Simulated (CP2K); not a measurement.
# C2H6BNOS (SMILES B/C(N)=C(\O)S): GFN0-xTB

What is the energy difference between two shapes of C2H6BNOS at GFN0-xTB? 

Program for the calculation: CP2K 2026.2.

2 further runs of the same task are left out: 2 set aside as unsound or not needed.

### 1 Starting point

The species is C2H6BNOS (12 atoms), meant as a singlet with charge 0. As SMILES, `B/C(N)=C(\O)S`. Geometry: a rough force-field guess. This is one conformer, not always the lowest.

Bond lengths: B1–C2 1.618 Å, C2–N3 1.411 Å, C2–C4 1.305 Å, C4–O5 1.444 Å, C4–S6 1.825 Å, B1–H7 1.189 Å, B1–H8 1.130 Å, N3–H9 1.082 Å, N3–H10 1.082 Å, O5–H11 1.013 Å, S6–H12 1.406 Å. Some angles: B1–C2–N3 116.5°, B1–C2–C4 123.2°, N3–C2–C4 120.3°, C2–C4–O5 120.4°, C2–C4–S6 123.9°, O5–C4–S6 115.3°, C2–B1–H7 117.0°, C2–B1–H8 120.9°, C2–N3–H9 126.5°, C2–N3–H10 121.5°.

### 2 Energy and forces at GFN0-xTB

qs.inp

```
&GLOBAL
  PROJECT qs
  RUN_TYPE ENERGY_FORCE
  PRINT_LEVEL MEDIUM
&END GLOBAL

&FORCE_EVAL
  METHOD Quickstep
  &DFT
    CHARGE 0
    MULTIPLICITY 1
    &QS
      METHOD XTB
      EPS_DEFAULT 1.0E-10
      &XTB
        GFN_TYPE 0
        CHECK_ATOMIC_CHARGES F
      &END XTB
    &END QS
    &POISSON
      PERIODIC NONE
      POISSON_SOLVER ANALYTIC
    &END POISSON
    &SCF
      SCF_GUESS ATOMIC
      EPS_SCF 1.0E-07
      MAX_SCF 150
      ADDED_MOS 8
      &DIAGONALIZATION
        ALGORITHM STANDARD
      &END DIAGONALIZATION
      &MIXING
        METHOD DIRECT_P_MIXING
        ALPHA 0.4
      &END MIXING
    &END SCF
    &PRINT
      &MOMENTS
        PERIODIC F
        REFERENCE COM
        MAX_MOMENT 1
      &END MOMENTS
      &MO ON
        ENERGIES T
        OCCUPATION_NUMBERS T
        NDIGITS 6
        &EACH
          QS_SCF 0
        &END EACH
        ADD_LAST NUMERIC
      &END MO
      &HIRSHFELD OFF
      &END HIRSHFELD
    &END PRINT
  &END DFT
  &SUBSYS
    &CELL
      ABC [angstrom] 19.8 20.4 19.9
      PERIODIC NONE
    &END CELL
    &COORD
      B     10.850800     8.695300     9.216350
      C     10.403200    10.028400    10.016650
      N     11.041400    10.264300    11.253150
      C      9.546600    10.892200     9.543050
      O      8.842000    10.622500     8.311850
      S      8.996600    12.379900    10.445050
      H     10.320500     8.488400     8.172350
      H     11.661000     8.020100     9.621750
      H     10.876300    11.106900    11.911750
      H     11.798000     9.592800    11.636850
      H      8.126300    11.261800     7.988250
      H      8.002000    11.688100    11.159250
    &END COORD
  &END SUBSYS
  &PRINT
    &FORCES ON
    &END FORCES
  &END PRINT
&END FORCE_EVAL
```

The run is started by

```bash
$ OMP_NUM_THREADS=1 cp2k.psmp qs.inp > qs.out
```

The program printed:

```text
CP2K| version string:                                       CP2K version 2026.2
[...]
 GLOBAL| Method name                                                        CP2K
[...]
 GLOBAL| Run type                                                   ENERGY_FORCE
[...]
                             - Atoms:                                         12
[...]
                             - Spherical basis functions:                     41
[...]
 Number of electrons:                                                         34
[...]
 TB_DIPOLE| Moment [Debye]         -0.06042642      -1.04036059       0.03427326
 TB_DIPOLE| Derivative [a.u.]       0.00000000       0.00000000       0.00000000
[...]
 ENERGY| Total FORCE_EVAL ( QS ) energy [hartree]            -18.257837852927711
 FORCES| Atomic forces [hartree/bohr]
 FORCES|   Atom     x               y               z               |f|
 FORCES|      1 -2.95447217E-02  5.25482649E-02  1.20001662E-02   6.14671840E-02
 FORCES|      2  3.80843672E-02 -5.43831311E-02 -7.06968755E-03   6.67676902E-02
 FORCES|      3  2.84882151E-02 -4.46268383E-03  4.03879299E-02   4.96253850E-02
 FORCES|      4 -6.53822511E-02  3.08546392E-02 -4.76350914E-02   8.65791513E-02
 FORCES|      5  1.33270182E-02  1.08906774E-02  2.74428221E-02   3.23932825E-02
 FORCES|      6 -1.33696658E-02 -1.96120799E-02  5.15673649E-03   2.42893716E-02
 FORCES|      7  2.53594550E-03  5.19028493E-04  5.37449202E-03   5.96536458E-03
 FORCES|      8  1.37194778E-02 -1.12614364E-02  8.53692172E-03   1.96957623E-02
 FORCES|      9 -5.70957714E-04 -3.34210749E-02 -3.84967325E-02   5.09832586E-02
 FORCES|     10 -3.53324297E-02  2.91506161E-02 -2.16737440E-02   5.06743543E-02
 FORCES|     11  3.12301713E-02 -1.27952635E-02  2.80689039E-02   4.38965344E-02
 FORCES|     12  1.68148308E-02  1.19724435E-02 -1.20927169E-02   2.39230379E-02
 FORCES| Sum     1.14491749E-16 -5.89805982E-17 -2.93168267E-16
[...]
```

It took 0.4 s on 1 thread of Arm Neoverse N1, shared host; peak memory 0.14 GiB.

### 3 The distorted shape, same level

qs.inp

```
&GLOBAL
  PROJECT qs
  RUN_TYPE ENERGY_FORCE
  PRINT_LEVEL MEDIUM
&END GLOBAL

&FORCE_EVAL
  METHOD QUICKSTEP
  &DFT
    CHARGE 0
    MULTIPLICITY 1
    # Quickstep
    &QS
      METHOD XTB
      EPS_DEFAULT 1.0E-10
      &XTB
        GFN_TYPE 0
        CHECK_ATOMIC_CHARGES F
      &END XTB
    &END QS
    &POISSON
      PERIODIC NONE
      POISSON_SOLVER ANALYTIC
    &END POISSON
    &SCF
      SCF_GUESS ATOMIC
      EPS_SCF 1.0E-07
      MAX_SCF 150
      ADDED_MOS 8
      &DIAGONALIZATION
        ALGORITHM STANDARD
      &END DIAGONALIZATION
      &MIXING
        METHOD DIRECT_P_MIXING
        ALPHA 0.4
      &END MIXING
    &END SCF
    &PRINT
      &MOMENTS
        PERIODIC F
        REFERENCE COM
        MAX_MOMENT 1
      &END MOMENTS
      &MO ON
        ENERGIES T
        OCCUPATION_NUMBERS T
        NDIGITS 6
        &EACH
          QS_SCF 0
        &END EACH
        ADD_LAST NUMERIC
      &END MO
      &HIRSHFELD OFF
      &END HIRSHFELD
    &END PRINT
  &END DFT
  &SUBSYS
    &CELL
      ABC [angstrom] 19.8 20.2 19.9
      PERIODIC NONE
    &END CELL
    &COORD
      B     10.834642     8.677936     9.238180
      C     10.491536     9.989984    10.120568
      N     11.084666    10.140630    11.343658
      C      9.596134    10.764054     9.643143
      O      8.869420    10.539902     8.335335
      S      9.072230    12.217200    10.456256
      H     10.296260     8.430455     8.231970
      H     11.645256     7.982800     9.697580
      H     10.966822    11.124346    11.921951
      H     11.787914     9.617390    11.717406
      H      8.137704    11.345598     7.978048
      H      8.012087    11.691884    11.258702
    &END COORD
  &END SUBSYS
  # extra output
  &PRINT
    &FORCES ON
    &END FORCES
  &END PRINT
&END FORCE_EVAL
```

The run is started by

```bash
$ OMP_NUM_THREADS=1 cp2k.psmp -i qs.inp > qs.out 2>&1
```

The program printed:

```text
CP2K| version string:                                       CP2K version 2026.2
[...]
 GLOBAL| Method name                                                        CP2K
[...]
 GLOBAL| Run type                                                   ENERGY_FORCE
[...]
                             - Atoms:                                         12
[...]
                             - Spherical basis functions:                     41
[...]
 Number of electrons:                                                         34
[...]
 TB_DIPOLE| Moment [Debye]          0.82193628      -0.96753573       0.79004841
 TB_DIPOLE| Derivative [a.u.]       0.00000000       0.00000000       0.00000000
[...]
 ENERGY| Total FORCE_EVAL ( QS ) energy [hartree]            -18.224107022311660
 FORCES| Atomic forces [hartree/bohr]
 FORCES|   Atom     x               y               z               |f|
 FORCES|      1 -3.81876380E-03  3.49720466E-02  3.24083605E-02   4.78322990E-02
 FORCES|      2  4.66050572E-02 -9.05544879E-02 -3.17806393E-02   1.06687186E-01
 FORCES|      3 -3.72409363E-02  8.07962283E-02  2.94694351E-02   9.37196108E-02
 FORCES|      4 -9.34451553E-02  5.30914777E-02 -7.00952323E-02   1.28312289E-01
 FORCES|      5  6.66894842E-03  2.55665722E-02  3.06511093E-02   4.04674559E-02
 FORCES|      6 -2.51737862E-02  1.32062328E-02  2.03639205E-02   3.49687482E-02
 FORCES|      7 -6.98439062E-04  2.24514024E-03  2.58873050E-04   2.36547819E-03
 FORCES|      8  4.47042075E-03 -6.49130055E-03 -6.58627373E-04   7.90919936E-03
 FORCES|      9 -8.42049301E-04 -5.18209268E-02 -4.03774999E-02   6.56997717E-02
 FORCES|     10  3.60695670E-02 -3.05589901E-02  9.94310452E-03   4.83087038E-02
 FORCES|     11  4.66976512E-02 -3.63318683E-02  3.67023584E-02   6.96257021E-02
 FORCES|     12  2.07074853E-02  5.87987596E-03 -1.68851626E-02   2.73583918E-02
 FORCES| Sum    -3.46944695E-18 -1.80411242E-16  2.08166817E-17
[...]
```

It took 0.38 s on 1 thread of Arm Neoverse N1, shared host; peak memory 0.14 GiB.

### 4 Results

Level: GFN0-xTB.

| quantity | value |
| --- | --- |
| first shape: total energy | -18.25784 Eh |
| first shape: dipole moment (from atomic charges alone) | 1.04 D |
| first shape: HOMO energy | -10.45 eV |
| first shape: LUMO energy | -7.63 eV |
| first shape: HOMO–LUMO gap | 2.82 eV |
| first shape: dispersion energy | -9.72 kJ/mol |
| first shape: largest force on an atom | 4.452 eV/Å |
| distorted shape: total energy | -18.22411 Eh |
| distorted shape: dipole moment (from atomic charges alone) | 1.50 D |
| distorted shape: HOMO energy | -10.57 eV |
| distorted shape: LUMO energy | -7.63 eV |
| distorted shape: HOMO–LUMO gap | 2.94 eV |
| distorted shape: dispersion energy | -9.81 kJ/mol |
| distorted shape: largest force on an atom | 6.598 eV/Å |
| energy change with the atoms displaced | 0.918 eV |

With the atoms displaced the energy rises by 0.92 eV (21.2 kcal/mol). The first shape isn't relaxed at this level, so the change isn't measured from a minimum. The largest force (first shape) is 4.45 eV/Å: the shape isn't a stationary point for this species at this level. The dipole (first shape) comes from point charges on the atoms alone, without atomic dipoles, so it is partial. The dipole (distorted shape) comes from point charges on the atoms alone, without atomic dipoles, so it is partial.
